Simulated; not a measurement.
# NaCd2: the cost of one run

Method: DFT PBE, scalar-relativistic, plane waves, PAW.

## Step 1: The system as given

The structure is trigonal, space group R-3m (No. 166). Conventional cell: a = 3.783 Å, b = 3.783 Å, c = 17.137 Å, α = 90.00°, β = 90.00°, γ = 120.00°. Around Na (site symmetry -3m) lie 6 Cd at 2.61 Å. Cd (site symmetry 3m) has 3 Na at 2.61 Å as nearest neighbours.

Coordinates:

```xyz
3
Lattice="1.8914 1.0920 5.7125 -1.8914 1.0920 5.7125 0.0000 -2.1840 5.7125" Properties=species:S:1:pos:R:3 pbc="T T T"
Na    0.0000    0.0000    0.0000
Cd    0.0000    0.0000   12.8531
Cd    0.0000    0.0000    4.2844
```

(A quick probe on a coarse mesh, which set the mesh and smearing, is not shown.)

## Step 3: Coarse relaxation

input.yaml reads:

```yaml
crystal:
  lattice:
    - [1.8913958641, 1.0919979113, 5.7124993529]
    - [-1.8913958641, 1.0919979113, 5.7124993529]
    - [0.0, -2.1839958225, 5.7124993529]
  atoms:
    - { symbol: Na, position: [0.0, 0.0, 0.0] }
    - { symbol: Cd, position: [0.75, 0.75, 0.75] }
    - { symbol: Cd, position: [0.25, 0.25, 0.25] }
basis:
  ecutwfc: 420
kpoints:
  mp_grid: { grid: [6, 6, 6] }
hamiltonian:
  xc: pbe
scf:
  occupations: { method: gaussian, width: 0.1 }
  lower_state_search: "off"
output:
  forces: true
  stress: true
  eigenvalues: true
relax:
  adjacent_minimum: "off"
  f_tol: 0.04
  max_steps: 70
  cell: { stress_tol: 0.4 }
```

The run is started by

```bash
$ dft run input.yaml --threads 1 --pin off --max-ram 2560MiB --backend cpu --events-out ev --progress --plain --runs-dir out
```

**Question.** How long does this run take on 1 thread of Intel Xeon 6975P-C (Granite Rapids), shared host, and how much memory does it need?

About 26 s, with a peak of 0.41 GiB.
